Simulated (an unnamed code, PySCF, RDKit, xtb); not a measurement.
**Isomers of C3H6FNSi, a sample narrowed down**

Which of a sample of isomers of C3H6FNSi is the most stable in the gas at 298.15 K, and what are its properties? The sample is small against all isomers, and the most stable one of this formula need not be in it.

The funnel: GFN2-xTB relaxations, single points with a density functional, relaxations at r2SCAN-D4/def2-SVP, harmonic vibrations (at GFN2-xTB), and a last energy at a higher level. All values are calculated.

## 1. Drawing up candidates

Isomers were taken from a list of plausible structures; this is a sample, not all of them. That gives 7 candidates.

| label | SMILES | spin |
| --- | --- | --- |
| c017 | C=N[SiH2]/C=C/F | singlet |
| c025 | C=C(C=N)[SiH2]F | singlet |
| c157 | N#C[SiH2]CCF | singlet |
| c259 | C=N/C=C\[SiH2]F | singlet |
| c281 | C#CCN[SiH2]F | singlet |
| c842 | N#C[C@H](F)C[SiH3] | singlet |
| c996 | C#C[Si@H](N)CF | singlet |

Candidates are built by distance geometry, with a force field where one applies, in up to four conformers (letters a to d).

## 2. First filter: tight binding

All 20 starts are relaxed the same way. One of them, c281b (taken from a list of plausible isomers, embedded by distance geometry and MMFF94), in full:

Input file start.xyz:

```xyz
12
c281b
C     -1.719275    -0.606622     1.673330
C     -0.601838    -0.954229     1.288118
C      0.663494    -1.404481     0.737903
F      0.389183    -1.844323    -3.227200
N      0.775385    -1.331618    -0.652770
Si     0.039067    -2.444809    -1.754526
H     -2.675173    -0.319738     2.066062
H      0.946741    -2.361163     1.137689
H      1.430473    -0.701224     1.198343
H      0.486763    -0.353539    -1.006990
H     -1.421861    -2.408830    -1.563775
H      0.661225    -3.771825    -1.514536
```

Command:

```console
$ xtb start.xyz --gfn 2 --opt
```

Standard output, shortened:

```text
* xtb version 6.7.1
[...]
          :  # basis functions                  36          :
[...]
          :  # electrons                        34          :
[...]
          :  Hamiltonian                  GFN2-xTB          :
[...]
          :  net charge                          0          :
          :  unpaired electrons                  0          :
[...]
   *** convergence criteria satisfied after 13 iterations ***
[...]
   *** GEOMETRY OPTIMIZATION CONVERGED AFTER 15 ITERATIONS ***
[...]
   *** convergence criteria satisfied after 3 iterations ***
[...]
         ::                     SUMMARY                     ::
         :::::::::::::::::::::::::::::::::::::::::::::::::::::
         :: total energy             -18.880558100637 Eh    ::
         :: gradient norm              0.000441922403 Eh/a0 ::
         :: HOMO-LUMO gap              5.573206787927 eV    ::
         ::.................................................::
         :: SCC energy               -19.149806882184 Eh    ::
         :: -> isotropic ES            0.036686776777 Eh    ::
         :: -> anisotropic ES          0.001723498375 Eh    ::
         :: -> anisotropic XC          0.010394861201 Eh    ::
         :: -> dispersion             -0.007306618459 Eh    ::
         :: repulsion energy           0.269248781547 Eh    ::
         :: add. restraining           0.000000000000 Eh    ::
         :: total charge               0.000000000000 e     ::
         :::::::::::::::::::::::::::::::::::::::::::::::::::::
[...]
        17        2.0000           -0.3813085             -10.3759 (HOMO)
        18                         -0.1764969              -4.8027 (LUMO)
[...]
          | TOTAL ENERGY              -18.880558100637 Eh   |
          | GRADIENT NORM               0.000441922403 Eh/α |
          | HOMO-LUMO GAP               5.573206787927 eV   |
           -------------------------------------------------
[...]
```

## 3. Distinct minima at GFN2-xTB

20 of the 20 relaxations converged; 2 ended on a minimum already found. 18 distinct structures remain:

| label | start | SMILES after | spin | energy (kcal/mol) |
| --- | --- | --- | --- | --- |
| c281b | drawn | C#CCN[SiH2]F | singlet | 0.0 |
| c281a | drawn | C#CCN[SiH2]F | singlet | 0.7 |
| c259a | drawn | C=N/C=C\[SiH2]F | singlet | 7.8 |
| c025a | drawn | C=C(C=N)[SiH2]F | singlet | 10.4 |
| c025c | drawn | C=C(C=N)[SiH2]F | singlet | 12.8 |
| c025d | drawn | C=C(C=N)[SiH2]F | singlet | 13.2 |
| c025b | drawn | C=C(C=N)[SiH2]F | singlet | 14.4 |
| c842a | drawn | N#C[C@H](F)C[SiH3] | singlet | 41.1 |
| c842c | drawn | N#C[C@H](F)C[SiH3] | singlet | 41.3 |
| c842b | drawn | N#C[C@H](F)C[SiH3] | singlet | 41.4 |
| c017a | drawn | C=N[SiH2]/C=C/F | singlet | 44.0 |
| c017b | drawn | C=N[SiH2]/C=C/F | singlet | 44.2 |
| c157b | drawn | N#C[SiH2]CCF | singlet | 45.2 |
| c157a | drawn | N#C[SiH2]CCF | singlet | 45.3 |
| c157c | drawn | N#C[SiH2]CCF | singlet | 45.8 |
| c996a | drawn | C#C[Si@H](N)CF | singlet | 56.4 |
| c996c | drawn | C#C[Si@H](N)CF | singlet | 56.7 |
| c996b | drawn | C#C[Si@H](N)CF | singlet | 57.3 |

## 4. Second filter: single points

A choice of the minima (the low ones first, few conformers of a pattern, up to a cap) and the lowest that fell apart get a single point at r2SCAN-D4/def2-SVP on the tight-binding geometry, and one at HF/STO-3G for comparison. The lowest singlets are also tried as triplets at the same geometry (label ending in t). Within 30 kcal/mol but not screened, among others: c025d, c025b. The first, c281b:

Input file input.yaml:

```yaml
crystal:
  periodic: [false, false, false]
  atoms:
    - {symbol: C, position_ang: [-1.687994, -0.538801, 1.756534]}
    - {symbol: C, position_ang: [-0.634635, -0.934759, 1.348931]}
    - {symbol: C, position_ang: [0.624722, -1.373963, 0.768862]}
    - {symbol: F, position_ang: [0.361224, -1.860742, -3.183036]}
    - {symbol: N, position_ang: [0.648600, -1.263783, -0.674768]}
    - {symbol: Si, position_ang: [0.030230, -2.462523, -1.728692]}
    - {symbol: H, position_ang: [-2.604996, -0.204858, 2.141995]}
    - {symbol: H, position_ang: [0.793421, -2.421997, 1.033569]}
    - {symbol: H, position_ang: [1.439307, -0.773335, 1.194906]}
    - {symbol: H, position_ang: [0.591794, -0.302211, -0.979472]}
    - {symbol: H, position_ang: [-1.409937, -2.694952, -1.745458]}
    - {symbol: H, position_ang: [0.822448, -3.670478, -1.551722]}
basis:
  gaussian: {orbitals: def2-SVP}
magnetization: {spin_polarized: false}
hamiltonian: {xc: {name: r2SCAN}, dispersion: d4}
scf: {lower_state_search: off}
```

Command:

```console
$ dft run input.yaml --threads 2 --pin off --max-ram 4350MiB --events-out events.jsonl --progress --plain --runs-dir runs
```

Standard output, shortened:

```text
Warning: RAYON_NUM_THREADS=2 ignored (pool sized by the plan → 2); use --threads N
Functional definition: r2SCAN
  name "r2SCAN"
[...]
1338 factors; their error is unknown
[...]
mean field -15280.10515006 eV, -561.5335070373 hartree, gradient 7.9e-6 eV, S^2 0.000000; 0 other end points of the search recorded, 0 dependent functions left out
reference -15280.10516065 eV, -561.5335074267 hartree; 27, 27 occupied and 91, 91 virtual orbitals, 1338 factors
Total energy: -15280.17101364 eV, -561.5359274792 hartree
Checks for a lower state left out: stability, starts, cluster_reference, orbital_swaps, neighbouring_geometries, increment
```

Wall time 2.5 s (2 threads of Arm Neoverse V2, shared host); peak memory 0.14 GiB.

Relative energies in kcal/mol, each column from its lowest structure that stays in one piece:

| label | SMILES | spin | GFN2-xTB | HF/STO-3G | r2SCAN-D4/def2-SVP |
| --- | --- | --- | --- | --- | --- |
| c025a | C=C(C=N)[SiH2]F | singlet | 10.4 | 0.0 | 0.0 |
| c259a | C=N/C=C\[SiH2]F | singlet | 7.8 | 1.3 | 6.5 |
| c025c | C=C(C=N)[SiH2]F | singlet | 12.8 | 2.9 | 8.7 |
| c281a | C#CCN[SiH2]F | singlet | 0.7 | 3.4 | 16.9 |
| c281b | C#CCN[SiH2]F | singlet | 0.0 | 3.7 | 18.5 |
| c259at | C=N/C=C\[SiH2]F | triplet | – | – | 76.9 |
| c025at | C=C(C=N)[SiH2]F | triplet | – | – | 77.3 |

Measured from c025a, GFN2-xTB misplaces c281b by 29 kcal/mol against r2SCAN-D4/def2-SVP, so minima dropped on its energies alone could hide the lowest isomer.

## 5. Relaxing the best candidates

3 candidates are relaxed at r2SCAN-D4/def2-SVP (chosen among the lowest in one piece, one conformer a pattern). The first, c025a:

Input file input.yaml:

```yaml
crystal:
  periodic: [false, false, false]
  atoms:
    - {symbol: C, position_ang: [-0.539644, -1.943145, -0.542594]}
    - {symbol: C, position_ang: [-0.586682, -0.646184, -0.240942]}
    - {symbol: C, position_ang: [0.468655, 0.264184, -0.642025]}
    - {symbol: F, position_ang: [-3.025602, -0.954706, 1.075654]}
    - {symbol: N, position_ang: [0.338266, 1.476449, -0.317299]}
    - {symbol: Si, position_ang: [-1.966448, 0.219347, 0.717664]}
    - {symbol: H, position_ang: [-1.325322, -2.616068, -0.243703]}
    - {symbol: H, position_ang: [0.279860, -2.378091, -1.097811]}
    - {symbol: H, position_ang: [1.316799, -0.152069, -1.202528]}
    - {symbol: H, position_ang: [1.084718, 2.104407, -0.605955]}
    - {symbol: H, position_ang: [-2.716688, 1.147731, -0.109983]}
    - {symbol: H, position_ang: [-1.519363, 0.711679, 2.008742]}
basis:
  gaussian:
    orbitals: def2-SVP
relax:
  f_tol: 0.006
scf:
  lower_state_search: off
hamiltonian:
  xc: r2scan
  dispersion: d4
```

Command:

```console
$ dft run input.yaml --threads 2 --pin off --max-ram 4350MiB --events-out events.jsonl --progress --plain --runs-dir runs
```

Standard output, shortened:

```text
Warning: RAYON_NUM_THREADS=2 ignored (pool sized by the plan → 2); use --threads N
[...]
[... 2 set-up lines as earlier in the session ...]
[...]
1338 factors; their error is unknown
[...]
mean field -15280.90227725 eV, -561.5628009215 hartree, gradient 1.9e-6 eV, S^2 0.000000; 0 other end points of the search recorded, 0 dependent functions left out
[...]
reference -15280.90228771 eV, -561.5628013059 hartree; 27, 27 occupied and 91, 91 virtual orbitals, 1338 factors
[...]
Atom 8 at     1.336827    -0.121014    -1.214326 Å, force     0.000895    -0.000519    -0.000771 eV/Å
Atom 9 at     1.139295     2.087049    -0.640157 Å, force     0.000189     0.000000    -0.000217 eV/Å
Atom 10 at    -2.723578     1.179621    -0.093532 Å, force     0.000438     0.000281    -0.000213 eV/Å
Atom 11 at    -1.532745     0.736522     2.020307 Å, force     0.000389     0.000245    -0.000116 eV/Å
Dipole moment:     0.550626    -0.069783    -0.324801 e Å
Checks for a lower state left out: stability, starts, cluster_reference, orbital_swaps, neighbouring_geometries, increment
```

Wall time 29 s (2 threads of Arm Neoverse V2, shared host); peak memory 0.15 GiB.

Energy change by step (eV): 0.0000, -0.0840, -0.0951, -0.0952, -0.0951, -0.0972, -0.0976, -0.0976, -0.0976.

After the run. Bond lengths: C1–C2 1.348 Å, C2–C3 1.462 Å, C3–N5 1.281 Å, C2–Si6 1.881 Å, F4–Si6 1.638 Å, C1–H7 1.095 Å, C1–H8 1.098 Å, C3–H9 1.111 Å, N5–H10 1.025 Å, Si6–H11 1.485 Å, Si6–H12 1.485 Å. Some angles: C1–C2–C3 122.8°, C1–C2–Si6 123.2°, C3–C2–Si6 114.0°, C2–C3–N5 117.6°, C2–Si6–F4 104.5°, C2–C1–H7 121.2°, C2–C1–H8 121.6°, C2–C3–H9 118.1°, N5–C3–H9 124.2°, C3–N5–H10 112.0°.

## 6. The relaxed candidates

| label | spin | r2SCAN-D4/def2-SVP (kcal/mol) | r2SCAN-D4/def2-SVP, relaxed (kcal/mol) | time |
| --- | --- | --- | --- | --- |
| c025a | singlet | 0.0 | 0.0 | 29 s |
| c259a | singlet | 6.5 | 6.5 | 28 s |
| c281a | singlet | 16.9 | 14.9 | 67 s |

c025a: Bond lengths: C1–C2 1.348 Å, C2–C3 1.462 Å, C3–N5 1.281 Å, C2–Si6 1.881 Å, F4–Si6 1.638 Å, C1–H7 1.095 Å, C1–H8 1.098 Å, C3–H9 1.111 Å, N5–H10 1.025 Å, Si6–H11 1.485 Å, Si6–H12 1.485 Å. Some angles: C1–C2–C3 122.8°, C1–C2–Si6 123.2°, C3–C2–Si6 114.0°, C2–C3–N5 117.6°, C2–Si6–F4 104.5°, C2–C1–H7 121.2°, C2–C1–H8 121.6°, C2–C3–H9 118.1°, N5–C3–H9 124.2°, C3–N5–H10 112.0°.

c259a: Bond lengths: C2–C3 1.348 Å, C1–N5 1.276 Å, C2–N5 1.395 Å, C3–Si6 1.870 Å, F4–Si6 1.635 Å, C1–H7 1.098 Å, C1–H8 1.109 Å, C2–H9 1.106 Å, C3–H10 1.096 Å, Si6–H11 1.487 Å, Si6–H12 1.487 Å. Some angles: C2–C3–Si6 117.6°, C3–C2–N5 117.7°, C1–N5–C2 119.4°, C3–Si6–F4 106.1°, C2–C3–H10 119.6°, Si6–C3–H10 122.7°, C3–C2–H9 123.8°, N5–C2–H9 118.6°, N5–C1–H7 119.5°, N5–C1–H8 122.8°.

c281a: Bond lengths: C1–C2 1.215 Å, C2–C3 1.464 Å, C3–N5 1.455 Å, F4–Si6 1.633 Å, N5–Si6 1.712 Å, C1–H7 1.074 Å, C3–H8 1.109 Å, C3–H9 1.105 Å, N5–H10 1.016 Å, Si6–H11 1.486 Å, Si6–H12 1.484 Å. Some angles: C1–C2–C3 178.4°, C2–C3–N5 113.2°, C3–N5–Si6 126.1°, F4–Si6–N5 113.7°, C2–C1–H7 179.4°, C2–C3–H8 108.5°, C2–C3–H9 108.9°, N5–C3–H8 112.0°, N5–C3–H9 108.5°, C3–N5–H10 113.5°.

## 7. Are they minima? Harmonic frequencies

The lowest few in one piece go on as finalists. In this search the thermal terms come from GFN2-xTB at its own nearest minimum. The first, c025a:

Input file start.xyz:

```xyz
12
c025a
C     -0.557266    -1.948703    -0.531147
C     -0.583970    -0.633076    -0.240016
C      0.476253     0.288300    -0.643924
F     -3.020764    -1.043503     1.046652
N      0.349965     1.520167    -0.314526
Si    -1.982477     0.180770     0.718382
H     -1.366161    -2.615726    -0.215585
H      0.273170    -2.396876    -1.092908
H      1.336827    -0.121014    -1.214326
H      1.139295     2.087049    -0.640157
H     -2.723578     1.179621    -0.093532
H     -1.532745     0.736522     2.020307
```

Command:

```console
$ xtb start.xyz --gfn 2 --ohess tight
```

Standard output, shortened:

```text
[...]
         ::                     SUMMARY                     ::
         :::::::::::::::::::::::::::::::::::::::::::::::::::::
         :: total energy             -18.863947641585 Eh    ::
         :: gradient norm              0.000146063018 Eh/a0 ::
         :: HOMO-LUMO gap              2.815235773097 eV    ::
         ::.................................................::
         :: SCC energy               -19.093411889179 Eh    ::
         :: -> isotropic ES            0.035918812529 Eh    ::
         :: -> anisotropic ES          0.002352379238 Eh    ::
         :: -> anisotropic XC          0.014143882279 Eh    ::
         :: -> dispersion             -0.007831705627 Eh    ::
         :: repulsion energy           0.229464247594 Eh    ::
         :: add. restraining           0.000000000000 Eh    ::
         :: total charge               0.000000000000 e     ::
         :::::::::::::::::::::::::::::::::::::::::::::::::::::
[...]
          | TOTAL ENERGY              -18.863947641586 Eh   |
          | TOTAL ENTHALPY            -18.774200829421 Eh   |
          | TOTAL FREE ENERGY         -18.815149942179 Eh   |
          | GRADIENT NORM               0.000146057763 Eh/α |
[...]
```

## 8. Thermal terms of the finalists

As xtb prints them, at 298.15 K, with its own treatment of low modes:

| label | SMILES | spin | lowest mode (cm⁻¹) | zero-point (kcal/mol) | G − E (kcal/mol) |
| --- | --- | --- | --- | --- | --- |
| c025a | C=C(C=N)[SiH2]F | singlet | 71 | 50.8 | 30.6 |
| c259a | C=N/C=C\[SiH2]F | singlet | 44 | 50.2 | 29.7 |
| c281a | C#CCN[SiH2]F | singlet | 44 | 51.0 | 30.6 |

## 9. The final energy

Each finalist gets a single point at CCSD(T)/def2-SVP + MP2/def2-TZVPP - MP2/def2-SVP.

c025a, CCSD(T)/def2-SVP:

Input file input.yaml:

```yaml
crystal:
  periodic: [false, false, false]
  atoms:
    - symbol: C
      position_ang: [-0.557266, -1.948703, -0.531147]
    - symbol: C
      position_ang: [-0.583970, -0.633076, -0.240016]
    - symbol: C
      position_ang: [0.476253, 0.288300, -0.643924]
    - symbol: F
      position_ang: [-3.020764, -1.043503, 1.046652]
    - symbol: "N"
      position_ang: [0.349965, 1.520167, -0.314526]
    - symbol: Si
      position_ang: [-1.982477, 0.180770, 0.718382]
    - symbol: H
      position_ang: [-1.366161, -2.615726, -0.215585]
    - symbol: H
      position_ang: [0.273170, -2.396876, -1.092908]
    - symbol: H
      position_ang: [1.336827, -0.121014, -1.214326]
    - symbol: H
      position_ang: [1.139295, 2.087049, -0.640157]
    - symbol: H
      position_ang: [-2.723578, 1.179621, -0.093532]
    - symbol: H
      position_ang: [-1.532745, 0.736522, 2.020307]
basis:
  gaussian: {orbitals: def2-SVP}
correlation: {method: ccsd_t, frozen_orbitals: {Si: 5, "N": 1, F: 1, H: 0, C: 1}}
```

Command:

```console
$ dft run input.yaml --threads 2 --pin off --max-ram 4350MiB --events-out events.jsonl --progress --plain --runs-dir runs
```

Standard output, shortened:

```text
Warning: RAYON_NUM_THREADS=2 ignored (pool sized by the plan → 2); use --threads N
Functional definition: HF
  name "HF"
[...]
1184 factors; integrals over basis functions are off by at most 1.3e-3 eV
[...]
mean field -15228.71970989 eV, -559.6451269414 hartree, gradient 2.5e-6 eV, S^2 0.000000; 0 other end points of the search recorded, 0 dependent functions left out; unrestricted orbitals would lower it
10 core orbitals not correlated: weight in the atoms' cores, before any rotation towards them, 1.000 or more for the frozen orbitals, at most 0.000 for the correlated occupied ones
reference -15228.71970989 eV, -559.6451269414 hartree; 17, 17 occupied and 91, 91 virtual orbitals, 1184 factors
second order -22.80021890 eV of doubles, -0.00000000 eV of singles
cycle   1  -23.35114149 eV  change   -5.5e-1 eV  update   1.2e-1
[...]
cycle  10  -24.17972127 eV  change    8.3e-6 eV  update   1.7e-5
perturbative correction -0.79414379 eV, -0.0291842460 hartree
Total energy: -15253.69357495 eV, -560.5628995545 hartree
```

Wall time 21 s (2 threads of Arm Neoverse V2, shared host); peak memory 0.66 GiB.

## 10. c025a at MP2/def2-TZVPP

Input file input.yaml:

```yaml
crystal:
  periodic: [false, false, false]
  atoms:
    - {symbol: C, position_ang: [-0.557266, -1.948703, -0.531147]}
    - {symbol: C, position_ang: [-0.583970, -0.633076, -0.240016]}
    - {symbol: C, position_ang: [0.476253, 0.288300, -0.643924]}
    - {symbol: F, position_ang: [-3.020764, -1.043503, 1.046652]}
    - {symbol: "N", position_ang: [0.349965, 1.520167, -0.314526]}
    - {symbol: Si, position_ang: [-1.982477, 0.180770, 0.718382]}
    - {symbol: H, position_ang: [-1.366161, -2.615726, -0.215585]}
    - {symbol: H, position_ang: [0.273170, -2.396876, -1.092908]}
    - {symbol: H, position_ang: [1.336827, -0.121014, -1.214326]}
    - {symbol: H, position_ang: [1.139295, 2.087049, -0.640157]}
    - {symbol: H, position_ang: [-2.723578, 1.179621, -0.093532]}
    - {symbol: H, position_ang: [-1.532745, 0.736522, 2.020307]}
basis:
  gaussian:
    orbitals: def2-TZVPP
correlation:
  method: mp2
  frozen_orbitals: {Si: 5, "N": 1, F: 1, H: 0, C: 1}
```

Command:

```console
$ dft run input.yaml --threads 2 --pin off --max-ram 4350MiB --events-out events.jsonl --progress --plain --runs-dir runs
```

Standard output, shortened:

```text
Warning: RAYON_NUM_THREADS=2 ignored (pool sized by the plan → 2); use --threads N
[... 2 set-up lines as earlier in the session ...]
[...]
1689 factors; integrals over basis functions are off by at most 7.7e-4 eV
[...]
mean field -15240.39420380 eV, -560.0741566793 hartree, gradient 1.1e-6 eV, S^2 0.000000; 0 other end points of the search recorded, 0 dependent functions left out; unrestricted orbitals would lower it
10 core orbitals not correlated: weight in the atoms' cores, before any rotation towards them, 1.000 or more for the frozen orbitals, at most 0.000 for the correlated occupied ones
reference -15240.39420380 eV, -560.0741566793 hartree; 17, 17 occupied and 254, 254 virtual orbitals, 1689 factors
second order -28.56454370 eV of doubles, -0.00000000 eV of singles
Total energy: -15268.95874750 eV, -561.1238842986 hartree
```

Wall time 11 s (2 threads of Arm Neoverse V2, shared host); peak memory 0.76 GiB.

## 11. c259a at CCSD(T)/def2-SVP

Input file input.yaml:

```yaml
crystal:
  periodic: [false, false, false]
  atoms:
    - symbol: C
      position_ang: [0.932102, -2.261912, -0.774513]
    - symbol: C
      position_ang: [0.980145, -1.034230, 1.178859]
    - symbol: C
      position_ang: [0.515517, 0.045297, 1.838641]
    - symbol: F
      position_ang: [-1.076772, 2.349030, 1.993663]
    - symbol: N
      position_ang: [0.514550, -1.250093, -0.118230]
    - symbol: Si
      position_ang: [-0.707059, 1.145634, 0.949633]
    - symbol: H
      position_ang: [0.565869, -2.432108, -1.795782]
    - symbol: H
      position_ang: [1.658098, -2.989907, -0.359176]
    - symbol: H
      position_ang: [1.704764, -1.751671, 1.607441]
    - symbol: H
      position_ang: [0.859944, 0.246091, 2.859768]
    - symbol: H
      position_ang: [-1.978813, 0.442194, 0.632809]
    - symbol: H
      position_ang: [-0.121361, 1.786059, -0.258404]
basis:
  gaussian:
    orbitals: def2-SVP
total_charge: 0
correlation:
  method: ccsd_t
  frozen_orbitals: {Si: 5, "N": 1, F: 1, H: 0, C: 1}
```

Command:

```console
$ dft run input.yaml --threads 2 --pin off --max-ram 4350MiB --events-out events.jsonl --progress --plain --runs-dir runs
```

Standard output, shortened:

```text
Warning: RAYON_NUM_THREADS=2 ignored (pool sized by the plan → 2); use --threads N
[... 2 set-up lines as earlier in the session ...]
[...]
1186 factors; integrals over basis functions are off by at most 1.4e-3 eV
[...]
mean field -15228.43545772 eV, -559.6346808669 hartree, gradient 2.1e-6 eV, S^2 0.000000; 0 other end points of the search recorded, 0 dependent functions left out; unrestricted orbitals would lower it
10 core orbitals not correlated: weight in the atoms' cores, before any rotation towards them, 1.000 or more for the frozen orbitals, at most 0.000 for the correlated occupied ones
reference -15228.43545772 eV, -559.6346808669 hartree; 17, 17 occupied and 91, 91 virtual orbitals, 1186 factors
second order -22.76010091 eV of doubles, -0.00000000 eV of singles
cycle   1  -23.32383190 eV  change   -5.6e-1 eV  update   1.2e-1
[...]
cycle  10  -24.15951625 eV  change    7.1e-6 eV  update   2.7e-5
perturbative correction -0.79572317 eV, -0.0292422871 hartree
Total energy: -15253.39069713 eV, -560.5517690000 hartree
```

Wall time 21 s (2 threads of Arm Neoverse V2, shared host); peak memory 0.66 GiB.

For c025a, c259a the log finds that unrestricted Hartree-Fock orbitals lie lower, a sign to watch the closed-shell reference there.

[end of part 1 of 2]
